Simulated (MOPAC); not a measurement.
# One shape, several levels: C2H2ClSe− (SMILES C=C(Cl)[Se-])

Aim: a comparison of 3 runs (AM1, PM6-ORG, PM7) of C2H2ClSe−. 

The results are computed with MOPAC 23.2.5.

7 further runs of the same task are left out: 2 that didn't finish, 5 set aside as unsound or not needed.

## Step 1: The system as given

C2H2ClSe− has 6 atoms, charge -1, and is taken as a singlet. As SMILES, `C=C(Cl)[Se-]`. The shape comes from GFN2-xTB, which is rough for such elements, and wasn't checked as a minimum.

Bond lengths: C1–C2 1.327 Å, C2–Cl3 1.745 Å, C2–Se4 1.857 Å, C1–H5 1.076 Å, C1–H6 1.078 Å. Angles: C1–C2–Cl3 117.4°, C1–C2–Se4 125.8°, Cl3–C2–Se4 116.9°, C2–C1–H5 119.5°, C2–C1–H6 122.4°, H5–C1–H6 118.1°.

## Step 2: Energy and gradient at AM1 (run 1)

Input file mol.mop:

```
AM1 1SCF BONDS GRADIENTS DISP CHARGE=-1 SINGLET THREADS=1 AUX(PRECISION=6)
C2H2ClSe charge -1

C 0.602270 1 0.080310 1 0.510290 1
C -0.403800 1 -0.058580 1 -0.343140 1
Cl -1.364610 1 1.356570 1 -0.687360 1
Se -0.883550 1 -1.629610 1 -1.210010 1
H 1.216880 1 -0.770130 1 0.747260 1
H 0.832820 1 1.021430 1 0.982950 1
```

Command:

```console
$ mopac mol.mop
```

mol.out:

```text
MOPAC v23.2.5
AM1 CALCULATION RESULTS
[...]
           Empirical Formula: C2 H2 Cl Se  =     6 atoms
      MOLECULAR POINT GROUP   :   Cs
[...]
     SCF FIELD WAS ACHIEVED
[...]
                              SUM =        -23.63473 KCAL/MOL = FINAL HEAT OF FORMATION
          TOTAL ENERGY            =       -804.12491 EV
          ELECTRONIC ENERGY       =      -1953.81666 EV
          CORE-CORE REPULSION     =       1149.69174 EV
          COSMO AREA              =        118.10 SQUARE ANGSTROMS
          COSMO VOLUME            =        106.66 CUBIC ANGSTROMS
          GRADIENT NORM           =         41.78105          =       17.05704 PER ATOM
          IONIZATION POTENTIAL    =          3.215762 EV
          HOMO LUMO ENERGIES (EV) =         -3.216  4.698
          NO. OF FILLED LEVELS    =         12
          MOLECULAR WEIGHT        =        140.4508         POINT GROUP:  Cs
[...]
              NET ATOMIC CHARGES AND DIPOLE CONTRIBUTIONS
  ATOM NO.   TYPE          CHARGE      No. of ELECS.   s-Pop       p-Pop
    1          C          -0.324928        4.3249     1.23361     3.09132
    2          C           0.018204        3.9818     1.27407     2.70773
    3         Cl          -0.136373        7.1364     1.98331     5.15306
    4         Se          -0.773916        6.7739     1.97610     4.79781
    5          H           0.122752        0.8772     0.87725
    6          H           0.094260        0.9057     0.90574
 DIPOLE           X         Y         Z       TOTAL
 POINT-CHG.     0.409     2.309     1.035     2.563
 HYBRID         0.201     0.737     0.387     0.856
 SUM            0.610     3.046     1.422     3.416
[...]
 * JOB ENDED NORMALLY *
[...]
```

Wall time 0.04 s (1 thread of Arm Neoverse N1, shared host).

## Step 3: Energy and forces at PM6-ORG (run 2)

Input file c2h2clse.mop:

```
1scf singlet charge=-1 bonds gradients disp pm6-org threads=1 aux(precision=6)
C2H2ClSe, PM6-ORG
C=C(Cl)[Se-]
C      0.602270 1     0.080310 1     0.510290 1
C     -0.403800 1    -0.058580 1    -0.343140 1
Cl    -1.364610 1     1.356570 1    -0.687360 1
Se    -0.883550 1    -1.629610 1    -1.210010 1
H      1.216880 1    -0.770130 1     0.747260 1
H      0.832820 1     1.021430 1     0.982950 1
```

Command:

```console
$ mopac c2h2clse.mop
```

c2h2clse.out:

```text
MOPAC v23.2.5
PM6-ORG CALCULATION RESULTS
[...]
           Empirical Formula: C2 H2 Cl Se  =     6 atoms
      MOLECULAR POINT GROUP   :   Cs
[...]
     SCF FIELD WAS ACHIEVED
[...]
     *    FINAL HEAT OF FORMATION     =    -29.77574 KCAL/MOL
     *    SUM OF CONTRIBUTIONS TO HoF =    -29.78332 KCAL/MOL
     *                     DIFFERENCE =      0.00759 KCAL/MOL
          TOTAL ENERGY            =       -699.21707 EV
          ELECTRONIC ENERGY       =      -1839.33786 EV
          CORE-CORE REPULSION     =       1140.12078 EV
          COSMO AREA              =        118.10 SQUARE ANGSTROMS
          COSMO VOLUME            =        106.66 CUBIC ANGSTROMS
          GRADIENT NORM           =         46.51785          =       18.99083 PER ATOM
          IONIZATION POTENTIAL    =          2.922750 EV
          HOMO LUMO ENERGIES (EV) =         -2.923  5.080
          NO. OF FILLED LEVELS    =         12
          MOLECULAR WEIGHT        =        140.4508         POINT GROUP:  Cs
[...]
              NET ATOMIC CHARGES AND DIPOLE CONTRIBUTIONS
  ATOM NO.   TYPE          CHARGE      No. of ELECS.   s-Pop       p-Pop       d-Pop
    1          C          -0.238032        4.2380     1.02102     3.21701
    2          C           0.031405        3.9686     1.08825     2.88035
    3         Cl          -0.255521        7.2555     1.95989     5.28715     0.00848
    4         Se          -0.672856        6.6729     1.97299     4.69987
    5          H           0.078246        0.9218     0.92175
    6          H           0.056758        0.9432     0.94324
 DIPOLE           X         Y         Z       TOTAL
 POINT-CHG.     0.577     0.752     0.695     1.176
 HYBRID         0.510     0.919     0.692     1.259
 SUM            1.087     1.671     1.388     2.429
[...]
 * JOB ENDED NORMALLY *
[...]
```

It took 0.04 s on 1 thread of Arm Neoverse N1, shared host.

## Step 4: Energy and gradient at PM7 (run 3)

Input file input.mop:

```
PM7 CHARGE=-1 GRADIENTS DISP 1SCF BONDS AUX(PRECISION=6) T=10M THREADS=1
C2H2ClSe

C      0.602270 +1     0.080310 +1     0.510290 +1
C     -0.403800 +1    -0.058580 +1    -0.343140 +1
Cl    -1.364610 +1     1.356570 +1    -0.687360 +1
Se    -0.883550 +1    -1.629610 +1    -1.210010 +1
H      1.216880 +1    -0.770130 +1     0.747260 +1
H      0.832820 +1     1.021430 +1     0.982950 +1
```

Command:

```console
$ mopac input.mop
```

input.out:

```text
MOPAC v23.2.5
PM7 CALCULATION RESULTS
[...]
           Empirical Formula: C2 H2 Cl Se  =     6 atoms
      MOLECULAR POINT GROUP   :   Cs
[...]
     SCF FIELD WAS ACHIEVED
[...]
     *    FINAL HEAT OF FORMATION     =    -39.44441 KCAL/MOL
     *    SUM OF CONTRIBUTIONS TO HoF =    -39.45199 KCAL/MOL
     *                     DIFFERENCE =      0.00759 KCAL/MOL
          TOTAL ENERGY            =       -700.21085 EV
          ELECTRONIC ENERGY       =      -1811.04795 EV
          CORE-CORE REPULSION     =       1110.83710 EV
          COSMO AREA              =        118.10 SQUARE ANGSTROMS
          COSMO VOLUME            =        106.66 CUBIC ANGSTROMS
          GRADIENT NORM           =         27.18927          =       11.09997 PER ATOM
          IONIZATION POTENTIAL    =          3.381129 EV
          HOMO LUMO ENERGIES (EV) =         -3.381  4.790
          NO. OF FILLED LEVELS    =         12
          MOLECULAR WEIGHT        =        140.4508         POINT GROUP:  Cs
[...]
              NET ATOMIC CHARGES AND DIPOLE CONTRIBUTIONS
  ATOM NO.   TYPE          CHARGE      No. of ELECS.   s-Pop       p-Pop       d-Pop
    1          C          -0.482631        4.4826     1.08448     3.39816
    2          C           0.055932        3.9441     1.18315     2.76091
    3         Cl          -0.238930        7.2389     1.98087     5.25292     0.00514
    4         Se          -0.644492        6.6445     1.97329     4.67120
    5          H           0.163852        0.8361     0.83615
    6          H           0.146268        0.8537     0.85373
 DIPOLE           X         Y         Z       TOTAL
 POINT-CHG.     0.451     0.659     0.566     0.979
 HYBRID         0.332     0.863     0.532     1.066
 SUM            0.784     1.522     1.097     2.033
[...]
 * JOB ENDED NORMALLY *
[...]
```

Run time: 0.04 s. Hardware: 1 thread of Arm Neoverse N1, shared host.

## Step 5: Overview of the runs

| run | level | heat of formation (kcal/mol) | HOMO energy (eV) | LUMO energy (eV) | HOMO–LUMO gap (eV) | wall time |
| --- | --- | --- | --- | --- | --- | --- |
| 1 | AM1 | -23.63 | -3.22 | 4.70 | 7.91 | 0.04 s |
| 2 | PM6-ORG | -29.78 | -2.92 | 5.08 | 8.00 | 0.04 s |
| 3 | PM7 | -39.44 | -3.38 | 4.79 | 8.17 | 0.04 s |

## Step 6: Summary of results

| quantity | value |
| --- | --- |
| run 3: total energy | -25.73227 Eh |
| run 3: HOMO energy | -3.38 eV |
| run 3: LUMO energy | 4.79 eV |
| run 3: HOMO–LUMO gap | 8.17 eV |
| run 3: dispersion energy | -0.33 kJ/mol |
| run 3: heat of formation at this unrelaxed shape | -39.4 kcal/mol |
| run 3: largest force on an atom | 0.634 eV/Å |

The HOMO–LUMO gap runs from 7.91 eV (AM1) to 8.17 eV (PM7). The empty levels of an anion lie above zero and hang on the basis. Force-field and semi-empirical energies have zeros of their own, so their totals don't compare. All runs together took 0.12 s, the longest 0.04 s.
